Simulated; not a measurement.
# A series on the Cu3Au structure: LiAg3, NaAg3, RbAg3, CsAg3: table of relaxed lattice constants and trends from a Python script

Aim: a table of relaxed lattice constants and trends, for a series on the Cu3Au structure: LiAg3, NaAg3, RbAg3, CsAg3, run from a script.

All numbers are computed with an electronic-structure code through its Python package. Level of theory: DFT LDA, plane waves, PAW.

## (1) The system

LiAg3 Pm-3m: It takes space group Pm-3m (No. 221, cubic). The conventional cell has a = 3.730 Å, b = 3.730 Å, c = 3.730 Å, α = 90.00°, β = 90.00°, γ = 90.00°. Around Li (site symmetry m-3m) lie 12 Ag at 2.64 Å. Around Ag (site symmetry 4/mmm) lie 8 Ag at 2.64 Å and 4 Li at 2.64 Å.

NaAg3 Pm-3m: Symmetry: Pm-3m, No. 221, cubic system. The conventional cell has a = 4.240 Å, b = 4.240 Å, c = 4.240 Å, α = 90.00°, β = 90.00°, γ = 90.00°. Na (site symmetry m-3m) has 12 Ag at 3.00 Å as nearest neighbours. Around Ag (site symmetry 4/mmm) lie 4 Na at 3.00 Å and 8 Ag at 3.00 Å.

RbAg3 Pm-3m: The structure is cubic, space group Pm-3m (No. 221). Conventional cell: a = 4.980 Å, b = 4.980 Å, c = 4.980 Å, α = 90.00°, β = 90.00°, γ = 90.00°. Around Rb (site symmetry m-3m) lie 12 Ag at 3.52 Å. Ag (site symmetry 4/mmm) has 4 Rb at 3.52 Å and 8 Ag at 3.52 Å as nearest neighbours.

CsAg3 Pm-3m: The structure is cubic, space group Pm-3m (No. 221). The conventional cell has a = 5.310 Å, b = 5.310 Å, c = 5.310 Å, α = 90.00°, β = 90.00°, γ = 90.00°. Cs (site symmetry m-3m) is surrounded by 12 Ag at 3.75 Å. Ag (site symmetry 4/mmm) has 4 Cs at 3.75 Å and 8 Ag at 3.75 Å as nearest neighbours.

The script holds or builds the structure itself.

## (2) The script

liag3.py reads:

```python
import logging
import sys

import dft as az
import matplotlib.pyplot as plt
import numpy as np
import pandas as pd

logging.basicConfig(stream=sys.stdout, format='%(levelname)s:%(name)s:%(message)s')
logger = logging.getLogger('liag3')
logger.setLevel(logging.INFO)


def cu3au(first, second, a):
    return (
        az.Lattice.cubic(a)
        .space_group(221)
        .atom(first, (0, 0, 0))
        .atom(second, (0, 0.5, 0.5))
    )


def solve(name, crystal, relax=True):
    calc = (
        crystal.calculation()
        .functional(az.Functional.LDA)
        .basis(460)
        .kpoints(spacing=0.33)
        .occupations('fermi_dirac', width=0.1)
        .stress()
        .band_table()
    )
    if relax:
        calc = calc.relax(force_tolerance=0.01, max_steps=40, cell=True)
    return calc.run()

def bulk_modulus(name, outcome, step=0.02):
    # B = -V dP/dV from the pressures of two uniformly scaled cells, atoms held at their fractions
    pressure = []
    for factor in (1 - step, 1.0, 1 + step):
        cell = az.Crystal(lattice=az.Lattice.of(outcome.lattice.cell_ang * factor ** (1 / 3)))
        for site in outcome.report['lattice']['sites']:
            cell = cell.atom(site['symbol'], site['position_frac'])
        pressure.append(np.trace(solve(name, cell, relax=False).report['stress_gpa']) / 3)
    slope, bend = (pressure[0] - pressure[2]) / (2 * step), abs(pressure[0] + pressure[2] - 2 * pressure[1])
    # a jump of mesh or basis between the cells shows as a kink: no modulus then
    return float(slope) if bend < 12 * step**2 * abs(slope) + 0.15 and abs(pressure[1]) < 1.5 else float('nan')


def volume_per_atom(outcome):
    return abs(np.linalg.det(outcome.lattice.cell_ang)) / len(outcome.lattice.sites)

phases = {}
phases['LiAg3'] = cu3au('Li', 'Ag', 3.73)
phases['NaAg3'] = cu3au('Na', 'Ag', 4.24)
phases['RbAg3'] = cu3au('Rb', 'Ag', 4.98)
phases['CsAg3'] = cu3au('Cs', 'Ag', 5.31)

done = {name: solve(name, crystal) for name, crystal in phases.items()}

rows = [(name, float(np.linalg.norm(o.lattice.cell_ang[0])), volume_per_atom(o), bulk_modulus(name, o)) for name, o in done.items()]
print(pd.DataFrame(rows, columns=['compound', 'a (A)', 'V (A^3/atom)', 'B (GPa)']).round(4).to_string(index=False))
plt.figure(figsize=(4.5, 3))
plt.bar([row[0] for row in rows], [row[2] for row in rows])
plt.ylabel('V (A^3/atom)')
plt.tight_layout()
plt.savefig('series.png', dpi=100)
```

## (3) The input behind the calls

The engine receives this input (first run):

```yaml
crystal:
  lattice:
    bravais: cubic
    a: 3.73
  space_group: 221
  atoms:
    - { symbol: Li, position: [0.0, 0.0, 0.0] }
    - { symbol: Ag, position: [0.0, 0.5, 0.5] }
basis:
  ecutwfc: 460.0
kpoints:
  mp_grid:
    kspacing: 0.33
hamiltonian:
  xc: lda
scf:
  occupations:
    method: fermi_dirac
    width: 0.1
relax:
  f_tol: 0.01
  max_steps: 40
  cell: {}
output:
  stress: true
  eigenvalues: true
```

## (4) Launch

On the command line:

```console
$ python liag3.py
```

The program printed:

```text
compound  a (A)  V (A^3/atom)  B (GPa)
   LiAg3 3.9390       15.2788  97.9953
   NaAg3 4.0699       16.8540  81.4363
   RbAg3 4.3994       21.2867  48.8740
   CsAg3 4.5151       23.0115  41.7775
```

Run time: 90 s. Hardware: 1 thread of Arm Neoverse V2, shared host; peak memory 0.56 GiB.

Lines on the test bed's own set-up are left out of the output.

## (5) The engine's runs

One row for each of the 16 runs:

| run | kind of run | system | energy (eV/atom) | final volume (Å³/atom) | pressure (GPa) | SCF cycles in all | CPU time (s) |
| --- | --- | --- | --- | --- | --- | --- | --- |
| 1 | relaxation | LiAg3 (4 atoms) | -5644.1770 | 15.28 | -0.01 | 32 | 12 |
| 2 | relaxation | NaAg3 (4 atoms) | -5960.2363 | 16.85 | -0.05 | 34 | 9.3 |
| 3 | relaxation | RbAg3 (4 atoms) | -6385.7741 | 21.29 | -0.01 | 47 | 20 |
| 4 | relaxation | CsAg3 (4 atoms) | -6969.1725 | 23.01 | -0.01 | 46 | 26 |
| 5 | single point | LiAg3 (4 atoms) | -5644.1638 | 14.97 | 2.47 | 7 | 1.2 |
| 6 | single point | LiAg3 (4 atoms) | -5644.1665 | 15.28 | 0.39 | 7 | 1.2 |
| 7 | single point | LiAg3 (4 atoms) | -5644.1655 | 15.58 | -1.45 | 7 | 1.2 |
| 8 | single point | NaAg3 (4 atoms) | -5960.2346 | 16.52 | 1.68 | 8 | 1.5 |
| 9 | single point | NaAg3 (4 atoms) | -5960.2363 | 16.85 | -0.05 | 8 | 1.5 |
| 10 | single point | NaAg3 (4 atoms) | -5960.2345 | 17.19 | -1.57 | 8 | 1.5 |
| 11 | single point | RbAg3 (4 atoms) | -6385.8057 | 20.86 | 1.37 | 7 | 1.8 |
| 12 | single point | RbAg3 (4 atoms) | -6385.8079 | 21.29 | 0.34 | 7 | 1.7 |
| 13 | single point | RbAg3 (4 atoms) | -6385.8076 | 21.71 | -0.58 | 7 | 1.8 |
| 14 | single point | CsAg3 (4 atoms) | -6969.1921 | 22.55 | 1.37 | 7 | 1.9 |
| 15 | single point | CsAg3 (4 atoms) | -6969.1948 | 23.01 | 0.48 | 7 | 1.9 |
| 16 | single point | CsAg3 (4 atoms) | -6969.1950 | 23.47 | -0.30 | 7 | 1.9 |

Energies are free energies F = E - TS of the smeared occupations. Totals carry meaning only in balanced differences at one level of theory.

## (6) How the relaxation of run 1 went

The steps of the relaxation:

```
step  E - E(step 1) (eV/cell)  largest force component (eV/Å)  pressure (GPa)  volume (Å³)
   1                   0.0000                          0.0000           25.54        51.90
   2                  -0.6082                          0.0000            2.20        59.86
   3                  -0.6157                          0.0000            0.63        60.74
   4                  -0.6164                          0.0000            0.00        61.12
   5                  -0.6178                          0.0000           -0.01        61.12
```

Step 1 is the start. Step 5 repeats the geometry before it on a plane-wave basis chosen anew for that cell, so its energy need not be comparable with the rows above.

|  | before | after | change |
| --- | --- | --- | --- |
| a (Å) | 3.730 | 3.939 | +5.6 % |
| b (Å) | 3.730 | 3.939 | +5.6 % |
| c (Å) | 3.730 | 3.939 | +5.6 % |
| volume (Å³/atom) | 12.97 | 15.28 | +17.8 % |
| shortest distance (Å) | 2.638 | 2.785 | +5.6 % |
| space group (0.01 Å) | Pm-3m | Pm-3m | same |

The run keeps the 48 symmetry operations of the start, so it could not have lowered the symmetry.

## (7) The relaxation of run 3, step by step

Relaxation path:

| step | energy from step 1 (eV/cell) | largest force component (eV/Å) | pressure (GPa) | volume (Å³) |
| --- | --- | --- | --- | --- |
| 1 | 0.0000 | 0.0000 | -6.19 | 123.51 |
| 2 | -0.6385 | 0.0000 | -5.56 | 106.46 |
| 3 | -1.0720 | 0.0000 | -2.66 | 90.92 |
| 4 | -1.0756 | 0.0000 | 3.43 | 80.22 |
| 5 | -1.1247 | 0.0000 | 0.06 | 85.04 |
| 6 | -1.1247 | 0.0000 | 0.00 | 85.15 |
| 7 | -1.1234 | 0.0000 | -0.01 | 85.15 |

Step 1 is the start. Step 7 repeats the geometry before it on a plane-wave basis chosen anew for that cell, so its energy need not be comparable with the rows above.

|  | before | after | change |
| --- | --- | --- | --- |
| a (Å) | 4.980 | 4.399 | -11.7 % |
| b (Å) | 4.980 | 4.399 | -11.7 % |
| c (Å) | 4.980 | 4.399 | -11.7 % |
| volume (Å³/atom) | 30.88 | 21.29 | -31.1 % |
| shortest distance (Å) | 3.521 | 3.111 | -11.7 % |
| space group (0.01 Å) | Pm-3m | Pm-3m | same |

The run keeps the 48 symmetry operations of the start, so it could not have lowered the symmetry.

## (8) Results

| quantity | value |
| --- | --- |
| runs compared | 16 |
| LiAg3 (run 1): relaxed volume, space group | 15.28 Å³/atom, Pm-3m |
| NaAg3 (run 2): relaxed volume, space group | 16.85 Å³/atom, Pm-3m |
| RbAg3 (run 3): relaxed volume, space group | 21.29 Å³/atom, Pm-3m |
| CsAg3 (run 4): relaxed volume, space group | 23.01 Å³/atom, Pm-3m |

What this shows: From smallest to largest: LiAg3 (15.28 Å³), NaAg3 (16.85 Å³), RbAg3 (21.29 Å³) and CsAg3 (23.01 Å³). The largest is 51 % above the smallest. In run 1, the volume grew by 17.8 % over 3 moves, and the space group stayed Pm-3m. In run 3, over 5 moves the cell shrank by 31.1 % in volume, and the space group stayed Pm-3m. Reading the output:
- For the metals among these cells the mesh is coarse, so their volumes and pressures are rough.
- The bulk modulus is taken at fixed shape and positions, an upper value where these are free.
- Pressure is positive in compression.
- The cells are built on a prototype by substitution; a member may or may not take this structure in nature. Whether this is the phase that is stable at ambient conditions was not tested.
